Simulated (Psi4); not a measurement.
**SnTe (SMILES [Sn][Te]) at BP86/def2-SVP (core potential, sweep point 2)**

What is the energy change on altering one bond length of SnTe at BP86/def2-SVP (core potential, sweep point 2)? 

The results are computed with Psi4 1.11.

## Step 1: The molecule

The species is SnTe (2 atoms), meant as a singlet with charge 0. As SMILES, `[Sn][Te]`. Geometry: a GFN2-xTB relaxation, a rough one for these elements and not checked as a minimum.

Bond lengths: Sn1–Te2 2.537 Å.

## Step 2: The energy at BP86/def2-SVP (core potential, sweep point 2)

snte.in reads:

```
memory 1600 MB

molecule {
  Sn     0.000000     0.000000     0.000000
  Te     0.000000     0.000000     2.536770
  symmetry c1
}

set globals {
  reference rks
  puream true
  scf_type pk
  dft_radial_points 99
  dft_spherical_points 590
}

energy('bp86/def2-SVP')
print_variables()
```

On the command line:

```sh
$ psi4 -n 1 snte.in snte.out
```

snte.out:

```text
Psi4 1.11 release

   => Loading Basis Set <=

    Name: DEF2-SVP
    Role: ORBITAL
    Keyword: BASIS

    !!!  WARNING: ECP capability is in beta. Please check occupations closely.  !!!

         ---------------------------------------------------------
                                   SCF
                              RKS Reference
                        1 Threads,   1525 MiB Core
         ---------------------------------------------------------

  ==> Geometry <==

    Molecular point group: c1
    Full point group: C_inf_v

    Geometry (in Angstrom), charge = 0, multiplicity = 1:

       Center              X                  Y                   Z               Mass
    ------------   -----------------  -----------------  -----------------  -----------------
         SN           0.000000000000     0.000000000000    -1.319179725427   119.902201630000
         TE           0.000000000000     0.000000000000     1.217590274573   129.906222748000

  Running in c1 symmetry.

  Rotational constants: A = ************  B =      0.04201  C =      0.04201 [cm^-1]
  Rotational constants: A = ************  B =   1259.51975  C =   1259.51975 [MHz]
  Nuclear repulsion =  110.142254612660977

  Charge       = 0
  Multiplicity = 1
  Electrons    = 46
  Nalpha       = 23
  Nbeta        = 23

  ==> Algorithm <==

  SCF Algorithm Type is PK.
  DIIS enabled.
  MOM disabled.
  Fractional occupation disabled.
  Guess Type is SAD.
  Energy threshold   = 1.00e-06
  Density threshold  = 1.00e-06
  Integral threshold = 1.00e-12

  ==> Primary Basis <==

  Basis Set: DEF2-SVP
    Blend: DEF2-SVP
    Number of shells: 20
    Number of basis functions: 52
    Number of Cartesian functions: 56
    Spherical Harmonics?: true
    Max angular momentum: 2

  Core potential: DEF2-SVP
    Number of shells: 8
    Number of ECP primitives: 36
    Number of ECP core electrons: 56
    Max angular momentum: 3

  ==> DFT Potential <==

   => LibXC <=

    Version 7.1.2

   => Composite Functional: BP86 <=

    BP86 GGA Exchange-Correlation Functional

    Deriv               =              1
    GGA                 =           TRUE
    Meta                =          FALSE

    Exchange Hybrid     =          FALSE
    MP2 Hybrid          =          FALSE

   => Exchange Functionals <=

    1.0000     XC_GGA_X_B88

   => Correlation Functionals <=

    1.0000     XC_GGA_C_P86

   => LibXC Density Thresholds  <==

    XC_GGA_C_P86:  1.00E-15
    XC_GGA_X_B88:  1.00E-15

   => Molecular Quadrature <=

    Radial Scheme          =       TREUTLER
    Pruning Scheme         =           NONE
    Nuclear Scheme         =       TREUTLER

    Blocking Scheme        =         OCTREE
    BS radius alpha        =              1
    Pruning alpha          =              1
    Radial Points          =             99
    Spherical Points       =            590
    Total Points           =         103879
    Total Blocks           =            907
    Max Points             =            256
    Max Functions          =             52
    Weights Tolerance      =       1.00E-15

  ==> Integral Setup <==

  Using in-core PK algorithm.
   Calculation information:
      Number of atoms:                   2
      Number of AO shells:              20
      Number of primitives:             46
      Number of atomic orbitals:        56
      Number of basis functions:        52

      Integral cutoff                 1.00e-12
      Number of threads:                 1

  Performing in-core PK
  Using 1900262 doubles for integral storage.
  We computed 21933 shell quartets total.
  Whereas there are 22155 unique shell quartets.

  ==> DiskJK: Disk-Based J/K Matrices <==

    J tasked:                  Yes
    K tasked:                   No
    wK tasked:                  No
    Memory [MiB]:             1010
    Schwarz Cutoff:          1E-12

  Cached 100.0% of DFT collocation blocks in 0.131 [GiB].

  Minimum eigenvalue in the overlap matrix is 1.5270637868E-02.
  Reciprocal condition number of the overlap matrix is 4.2321682201E-03.
    Using symmetric orthogonalization.

  ==> Pre-Iterations <==

  SCF Guess: Superposition of Atomic Densities via on-the-fly atomic UHF (no occupation information).

   -------------------------
    Irrep   Nso     Nmo
   -------------------------
     A         52      52
   -------------------------
    Total      52      52
   -------------------------

  ==> Iterations <==

                        Total Energy        Delta E     RMS |[F,P]|

   @RKS iter SAD:  -479.50856278416740   -4.79509e+02   0.00000e+00
   @RKS iter   1:  -482.26128177604221   -2.75272e+00   1.26135e-02 DIIS/ADIIS
   @RKS iter   2:  -479.96380563466295    2.29748e+00   2.64133e-02 DIIS/ADIIS
   @RKS iter   3:  -482.48854918103348   -2.52474e+00   7.09107e-03 DIIS/ADIIS
   @RKS iter   4:  -482.45730422327534    3.12450e-02   8.12414e-03 DIIS/ADIIS
   @RKS iter   5:  -482.60852958449607   -1.51225e-01   2.44018e-03 DIIS/ADIIS
   @RKS iter   6:  -482.62094377144763   -1.24142e-02   1.19377e-03 DIIS/ADIIS
   @RKS iter   7:  -482.62445143015572   -3.50766e-03   2.39836e-04 DIIS/ADIIS
   @RKS iter   8:  -482.62460939613254   -1.57966e-04   1.28162e-05 DIIS
   @RKS iter   9:  -482.62460956773930   -1.71607e-07   7.64641e-06 DIIS
   @RKS iter  10:  -482.62460972792417   -1.60185e-07   2.52261e-06 DIIS
   @RKS iter  11:  -482.62460974668539   -1.87612e-08   1.04158e-07 DIIS
  Energy and wave function converged.

  ==> Post-Iterations <==

   Electrons on quadrature grid:
      Ntotal   =   46.0000011817 ; deviation = 1.182e-06

    Orbital Energies [Eh]
    ---------------------

    Doubly Occupied:

       1A     -6.026812     2A     -4.915821     3A     -4.200083
       4A     -4.198545     5A     -4.198545     6A     -3.297385
       7A     -3.297385     8A     -3.290790     9A     -1.483392
      10A     -1.481516    11A     -1.481516    12A     -1.479797
      13A     -1.479796    14A     -0.958686    15A     -0.958686
      16A     -0.955312    17A     -0.953814    18A     -0.953814
      19A     -0.559182    20A     -0.398696    21A     -0.226621
      22A     -0.216218    23A     -0.216218

    Virtual:

      24A     -0.123301    25A     -0.123301    26A     -0.020744
      27A      0.096634    28A      0.170168    29A      0.193390
      30A      0.193390    31A      0.243528    32A      0.243528
      33A      0.245456    34A      0.265790    35A      0.265790
      36A      0.326702    37A      0.326702    38A      0.341907
      39A      0.355975    40A      0.355976    41A      0.493352
      42A      0.511904    43A      0.511904    44A      0.738218
      45A     14.301348    46A     14.301348    47A     14.733547
      48A     18.531556    49A     18.531556    50A     18.858626
      51A     51.658804    52A     52.566406

    Final Occupation by Irrep:
              A
    DOCC [    23 ]
    NA   [    23 ]
    NB   [    23 ]

  @RKS Final Energy:  -482.62460974668539

   => Energetics <=

    Nuclear Repulsion Energy =            110.1422546126609774
    One-Electron Energy =               -1063.7859804411214100
    Two-Electron Energy =                 510.0840392593764818
    DFT Exchange-Correlation Energy =     -39.0649231776014503
    Empirical Dispersion Energy =           0.0000000000000000
    VV10 Nonlocal Energy =                  0.0000000000000000
    Total Energy =                       -482.6246097466853939

Computation Completed

Properties will be evaluated at   0.000000,   0.000000,   0.000000 [a0]

Properties computed using the SCF density matrix

 Multipole Moments:

 ------------------------------------------------------------------------------------
     Multipole            Electronic (a.u.)      Nuclear  (a.u.)        Total (a.u.)
 ------------------------------------------------------------------------------------

 L = 1.  Multiply by 2.5417464519 to convert [e a0] to [Debye]
 Dipole X            :          0.0000042            0.0000000            0.0000042
 Dipole Y            :          0.0000029            0.0000000            0.0000029
 Dipole Z            :         -1.1974564            0.3783470           -0.8191093
 Magnitude           :                                                    0.8191093

 ------------------------------------------------------------------------------------

	total time  =          3 seconds =       0.05 minutes

  Variable Map:
  ----------------------------------------------------------------------------
  "CURRENT ENERGY"              =>    -482.624609746685
  "CURRENT REFERENCE ENERGY"    =>    -482.624609746685
  "DD SOLVATION ENERGY"         =>       0.000000000000
  "DFT FUNCTIONAL TOTAL ENERGY" =>    -482.624609746685
  "DFT TOTAL ENERGY"            =>    -482.624609746685
  "DFT VV10 ENERGY"             =>       0.000000000000
  "DFT XC ENERGY"               =>     -39.064923177601
  "GRID ELECTRONS ALPHA"        =>      23.000000590831
  "GRID ELECTRONS BETA"         =>      23.000000590831
  "GRID ELECTRONS TOTAL"        =>      46.000001181661
  "NUCLEAR REPULSION ENERGY"    =>     110.142254612661
  "ONE-ELECTRON ENERGY"         =>   -1063.785980441121
  "PCM POLARIZATION ENERGY"     =>       0.000000000000
  "PE ENERGY"                   =>       0.000000000000
  "SCF ITERATION ENERGY"        =>    -482.624609746685
  "SCF ITERATIONS"              =>      11.000000000000
  "SCF TOTAL ENERGY"            =>    -482.624609746685
  "TWO-ELECTRON ENERGY"         =>     510.084039259376
  "XC GRID RADIAL POINTS"       =>      99.000000000000
  "XC GRID SPHERICAL POINTS"    =>     590.000000000000
  "XC GRID TOTAL POINTS"        =>  103879.000000000000

  Array Variable Map:
  ----------------------------------------------------------------------------
  "CURRENT DIPOLE"              =>       0.000004213906 ... -0.819109348859 1 by 3
  "SCF DIPOLE"                  =>       0.000004213906 ... -0.819109348859 1 by 3
  "SCF TOTAL ENERGIES"          =>    -479.508562784167 ... -482.624609746685 1 by 12

    Psi4 run time: 0:00:02.82
```

Run time: 4.2 s. Hardware: 1 thread of AMD EPYC 7B13 (Zen 3), shared host; peak memory 0.35 GiB.

## Step 3: The distorted shape

job.in reads:

```
memory 1.6 GB

molecule molecule1 {
  0 1
  Sn     0.000000     0.000000    -0.507330
  Te     0.000000     0.000000     2.536770
  units angstrom
  symmetry c1
}

set {
  basis                def2-SVP
  puream               true
  scf_type             pk
  dft_radial_points    99
  dft_spherical_points 590
}

energy("bp86")
```

On the command line:

```sh
$ psi4 -n 1 job.in job.out
```

job.out:

```text
Psi4 1.11 release

   => Loading Basis Set <=

    Name: DEF2-SVP
    Role: ORBITAL
    Keyword: BASIS

    !!!  WARNING: ECP capability is in beta. Please check occupations closely.  !!!

         ---------------------------------------------------------
                                   SCF
                              RKS Reference
                        1 Threads,   1525 MiB Core
         ---------------------------------------------------------

  ==> Geometry <==

    Molecular point group: c1
    Full point group: C_inf_v

    Geometry (in Angstrom), charge = 0, multiplicity = 1:

       Center              X                  Y                   Z               Mass
    ------------   -----------------  -----------------  -----------------  -----------------
         SN           0.000000000000     0.000000000000    -1.583003189952   119.902201630000
         TE           0.000000000000     0.000000000000     1.461096810048   129.906222748000

  Running in c1 symmetry.

  Rotational constants: A = ************  B =      0.02918  C =      0.02918 [cm^-1]
  Rotational constants: A = ************  B =    874.68028  C =    874.68028 [MHz]
  Nuclear repulsion =   91.785935821346200

  Charge       = 0
  Multiplicity = 1
  Electrons    = 46
  Nalpha       = 23
  Nbeta        = 23

  ==> Algorithm <==

  SCF Algorithm Type is PK.
  DIIS enabled.
  MOM disabled.
  Fractional occupation disabled.
  Guess Type is SAD.
  Energy threshold   = 1.00e-06
  Density threshold  = 1.00e-06
  Integral threshold = 1.00e-12

  ==> Primary Basis <==

  Basis Set: DEF2-SVP
    Blend: DEF2-SVP
    Number of shells: 20
    Number of basis functions: 52
    Number of Cartesian functions: 56
    Spherical Harmonics?: true
    Max angular momentum: 2

  Core potential: DEF2-SVP
    Number of shells: 8
    Number of ECP primitives: 36
    Number of ECP core electrons: 56
    Max angular momentum: 3

  ==> DFT Potential <==

   => LibXC <=

    Version 7.1.2

   => Composite Functional: BP86 <=

    BP86 GGA Exchange-Correlation Functional

    Deriv               =              1
    GGA                 =           TRUE
    Meta                =          FALSE

    Exchange Hybrid     =          FALSE
    MP2 Hybrid          =          FALSE

   => Exchange Functionals <=

    1.0000     XC_GGA_X_B88

   => Correlation Functionals <=

    1.0000     XC_GGA_C_P86

   => LibXC Density Thresholds  <==

    XC_GGA_C_P86:  1.00E-15
    XC_GGA_X_B88:  1.00E-15

   => Molecular Quadrature <=

    Radial Scheme          =       TREUTLER
    Pruning Scheme         =           NONE
    Nuclear Scheme         =       TREUTLER

    Blocking Scheme        =         OCTREE
    BS radius alpha        =              1
    Pruning alpha          =              1
    Radial Points          =             99
    Spherical Points       =            590
    Total Points           =         104042
    Total Blocks           =            898
    Max Points             =            256
    Max Functions          =             52
    Weights Tolerance      =       1.00E-15

  ==> Integral Setup <==

  Using in-core PK algorithm.
   Calculation information:
      Number of atoms:                   2
      Number of AO shells:              20
      Number of primitives:             46
      Number of atomic orbitals:        56
      Number of basis functions:        52

      Integral cutoff                 1.00e-12
      Number of threads:                 1

  Performing in-core PK
  Using 1900262 doubles for integral storage.
  We computed 21315 shell quartets total.
  Whereas there are 22155 unique shell quartets.

  ==> DiskJK: Disk-Based J/K Matrices <==

    J tasked:                  Yes
    K tasked:                   No
    wK tasked:                  No
    Memory [MiB]:             1013
    Schwarz Cutoff:          1E-12

  Cached 100.0% of DFT collocation blocks in 0.128 [GiB].

  Minimum eigenvalue in the overlap matrix is 2.9434630796E-02.
  Reciprocal condition number of the overlap matrix is 9.0612560517E-03.
    Using symmetric orthogonalization.

  ==> Pre-Iterations <==

  SCF Guess: Superposition of Atomic Densities via on-the-fly atomic UHF (no occupation information).

   -------------------------
    Irrep   Nso     Nmo
   -------------------------
     A         52      52
   -------------------------
    Total      52      52
   -------------------------

  ==> Iterations <==

                        Total Energy        Delta E     RMS |[F,P]|

   @RKS iter SAD:  -479.26582943592246   -4.79266e+02   0.00000e+00
   @RKS iter   1:  -482.04548534906513   -2.77966e+00   1.38611e-02 ADIIS/DIIS
   @RKS iter   2:  -478.64893156180329    3.39655e+00   2.93663e-02 ADIIS/DIIS
   @RKS iter   3:  -482.53860817637138   -3.88968e+00   5.40004e-03 ADIIS/DIIS
   @RKS iter   4:  -481.06791955744802    1.47069e+00   2.04602e-02 ADIIS/DIIS
   @RKS iter   5:  -482.24101936260695   -1.17310e+00   1.18153e-02 ADIIS/DIIS
   @RKS iter   6:  -482.23422620436241    6.79316e-03   1.18741e-02 ADIIS/DIIS
   @RKS iter   7:  -482.24156416241732   -7.33796e-03   1.16728e-02 ADIIS/DIIS
   @RKS iter   8:  -482.50139276924369   -2.59829e-01   5.89591e-03 ADIIS/DIIS
   @RKS iter   9:  -482.57627961374862   -7.48868e-02   2.16516e-03 ADIIS/DIIS
   @RKS iter  10:  -482.59074532727732   -1.44657e-02   1.33010e-04 ADIIS/DIIS
   @RKS iter  11:  -482.59079513304130   -4.98058e-05   2.45589e-05 DIIS
   @RKS iter  12:  -482.59079652934338   -1.39630e-06   1.15657e-05 DIIS
   @RKS iter  13:  -482.59079691893311   -3.89590e-07   1.43749e-06 DIIS
   @RKS iter  14:  -482.59079692504343   -6.11033e-09   6.23766e-08 DIIS
  Energy and wave function converged.

  ==> Post-Iterations <==

   Electrons on quadrature grid:
      Ntotal   =   45.9999986110 ; deviation = -1.389e-06

    Orbital Energies [Eh]
    ---------------------

    Doubly Occupied:

       1A     -6.021325     2A     -4.935253     3A     -4.194981
       4A     -4.192538     5A     -4.192538     6A     -3.316520
       7A     -3.316520     8A     -3.310167     9A     -1.476135
      10A     -1.475235    11A     -1.475235    12A     -1.473191
      13A     -1.473190    14A     -0.977315    15A     -0.977315
      16A     -0.971854    17A     -0.971854    18A     -0.970545
      19A     -0.527525    20A     -0.415533    21A     -0.221341
      22A     -0.194975    23A     -0.194975

    Virtual:

      24A     -0.145716    25A     -0.145716    26A     -0.081262
      27A      0.107964    28A      0.164491    29A      0.195932
      30A      0.195932    31A      0.228385    32A      0.234400
      33A      0.234400    34A      0.274497    35A      0.274497
      36A      0.313108    37A      0.327897    38A      0.327897
      39A      0.345418    40A      0.345418    41A      0.401425
      42A      0.444179    43A      0.444179    44A      0.665642
      45A     14.273019    46A     14.273019    47A     14.407746
      48A     18.525777    49A     18.525777    50A     18.645682
      51A     51.573456    52A     52.520773

    Final Occupation by Irrep:
              A
    DOCC [    23 ]
    NA   [    23 ]
    NB   [    23 ]

  @RKS Final Energy:  -482.59079692504343

   => Energetics <=

    Nuclear Repulsion Energy =             91.7859358213462002
    One-Electron Energy =               -1026.9711286551948888
    Two-Electron Energy =                 491.5665649543490758
    DFT Exchange-Correlation Energy =     -38.9721690455438718
    Empirical Dispersion Energy =           0.0000000000000000
    VV10 Nonlocal Energy =                  0.0000000000000000
    Total Energy =                       -482.5907969250434348

Computation Completed

Properties will be evaluated at   0.000000,   0.000000,   0.000000 [a0]

Properties computed using the SCF density matrix

 Multipole Moments:

 ------------------------------------------------------------------------------------
     Multipole            Electronic (a.u.)      Nuclear  (a.u.)        Total (a.u.)
 ------------------------------------------------------------------------------------

 L = 1.  Multiply by 2.5417464519 to convert [e a0] to [Debye]
 Dipole X            :         -0.0000037            0.0000000           -0.0000037
 Dipole Y            :          0.0000005            0.0000000            0.0000005
 Dipole Z            :         -1.8498825            0.4540129           -1.3958696
 Magnitude           :                                                    1.3958696

 ------------------------------------------------------------------------------------

	total time  =          3 seconds =       0.05 minutes

    Psi4 run time: 0:00:03.17
```

Wall time 4.5 s (1 thread of AMD EPYC 7B13 (Zen 3), shared host); peak memory 0.35 GiB.

## Step 4: Summary of results

Level: BP86/def2-SVP (core potential, sweep point 2).

| quantity | value |
| --- | --- |
| first shape: total energy | -482.62461 Eh |
| first shape: dipole moment | 2.08 D |
| first shape: HOMO energy | -5.88 eV |
| first shape: LUMO energy | -3.36 eV |
| first shape: HOMO–LUMO gap | 2.53 eV |
| distorted shape: total energy | -482.59080 Eh |
| distorted shape: dipole moment | 3.55 D |
| distorted shape: HOMO energy | -5.31 eV |
| distorted shape: LUMO energy | -3.97 eV |
| distorted shape: HOMO–LUMO gap | 1.34 eV |
| energy change with the Sn1–Te2 bond stretched from 2.537 to 3.044 Å | 0.920 eV |

**Reading.** With the Sn1–Te2 bond stretched from 2.537 to 3.044 Å the energy rises by 0.92 eV (21.2 kcal/mol). The first shape isn't relaxed at this level, so the change isn't measured from a minimum.
